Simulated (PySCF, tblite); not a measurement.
**C₄H₁₄GeO₂Si: geometry, infrared bands and NMR shifts**

Aim: predict the infrared bands and NMR shifts of C₄H₁₄GeO₂Si (`CO[Si@@H]([O][GeH3])C(C)C`).

Computed with tblite 0.8.0 and PySCF 2.14.0, with density-fitted response routines of our own, on a single molecule in the gas phase. Atoms are numbered from 0 throughout.

## Step 1: The starting structure

22 atoms, charge 0, multiplicity 1; geometry from: force field or distance geometry start.

Bonds of the start (Å): C0–O1 1.39, O1–Si2 1.70, Si2–O3 1.67, O3–Ge4 1.77, Si2–C5 1.89, C5–C6 1.51, C5–C7 1.50, C0–H8 1.12, C0–H9 1.10, C0–H10 1.11, Si2–H11 1.49, Ge4–H12 1.56, Ge4–H13 1.56, Ge4–H14 1.54, C5–H15 1.11, C6–H16 1.11, C6–H17 1.11, C6–H18 1.10, C7–H19 1.12, C7–H20 1.10, C7–H21 1.12.

## Step 2: Geometry optimisation with GFN2-xTB

What the job is given:

```
{"job": {"kind": "relax", "xc": "GFN2-xTB", "basis": "xTB"}, "charge": 0, "multiplicity": 1}
C     -0.320200     2.641800     0.525700
O      0.482300     1.540900     0.799500
Si     0.310900     0.483800    -0.516100
O      1.660600    -0.414500    -0.929000
Ge     3.005700    -0.366500     0.222900
C     -1.213200    -0.612200    -0.329500
C     -1.121100    -1.791700    -1.269500
C     -1.454100    -0.993200     1.105300
H     -0.490600     2.670500    -0.578900
H      0.129000     3.598500     0.818600
H     -1.321500     2.574100     0.998000
H     -0.007000     1.350100    -1.681400
H      4.037000    -1.425400    -0.264600
H      3.769000     0.989200     0.223000
H      2.621700    -0.753900     1.667500
H     -2.077700    -0.003500    -0.678300
H     -2.160200    -2.049700    -1.551500
H     -0.654900    -2.682800    -0.800900
H     -0.516400    -1.484300    -2.134000
H     -2.197800    -0.263500     1.509800
H     -0.551200    -0.984300     1.735300
H     -1.940900    -2.003900     1.127200
```

The run is started by

```console
$ OMP_NUM_THREADS=1 python probes_run.py task.json out
```

One launch serves the whole session: the jobs run in the order shown.

**Question.** This job is followed by: GFN2-xTB harmonic vibrations, gas phase; GIAO PBE0/pcSseg-1 NMR shielding, non-relativistic, gas phase. What will the session give for the following? strongest single infrared mode (GFN2-xTB); zero-point energy (GFN2-xTB); ¹³C shifts against TMS (PBE0/pcSseg-1); ¹H shifts against TMS (PBE0/pcSseg-1, means over atoms taken as alike); ¹⁷O shifts against H2O (PBE0/pcSseg-1); ²⁹Si shifts against TMS (PBE0/pcSseg-1); ⁷³Ge shifts against GeMe4 (PBE0/pcSseg-1).

**Answer**, as computed:

| quantity | value |
| --- | --- |
| strongest single infrared mode (GFN2-xTB) | 2053 cm⁻¹, 471 km/mol |
| zero-point energy (GFN2-xTB) | 106.3 kcal/mol |
| ¹³C shifts against TMS (PBE0/pcSseg-1) | 50.9, 18.5, 17.1, 17.1 ppm |
| ¹H shifts against TMS (PBE0/pcSseg-1, means over atoms taken as alike) | 4.94, 4.89, 3.77, 1.07, 1.06, 0.80 ppm |
| ¹⁷O shifts against H2O (PBE0/pcSseg-1) | 25.7, 9.9 ppm |
| ²⁹Si shifts against TMS (PBE0/pcSseg-1) | -13.5 ppm |
| ⁷³Ge shifts against GeMe4 (PBE0/pcSseg-1) | -84 ppm |

In words: The optimisation took 157 steps and gained 1.216 eV; among the close pairs (by a distance rule), Ge4–H13 changed most, from 1.556 to 1.494 Å. No mode is imaginary among the 60: a minimum at this level. The strongest single mode, at 2053 cm⁻¹, moves mainly H13. Unscaled tight-binding wavenumbers are off by several per cent, some by more. Its intensities can rank the bands wrongly. At PBE0/pcSseg-1: The widest tensor belongs to Ge4: span 319 ppm, with a paramagnetic part of -1342 ppm. Spin-orbit coupling is left out, which matters for shieldings and couplings at and beside the heavy atoms.

Wall-clock with 22 atoms in the input: PBE0/pcSseg-1 NMR shielding in PySCF, 68 s, on one thread of Arm Neoverse V1. Time covers all that its run computed. The hosts were shared with other jobs.
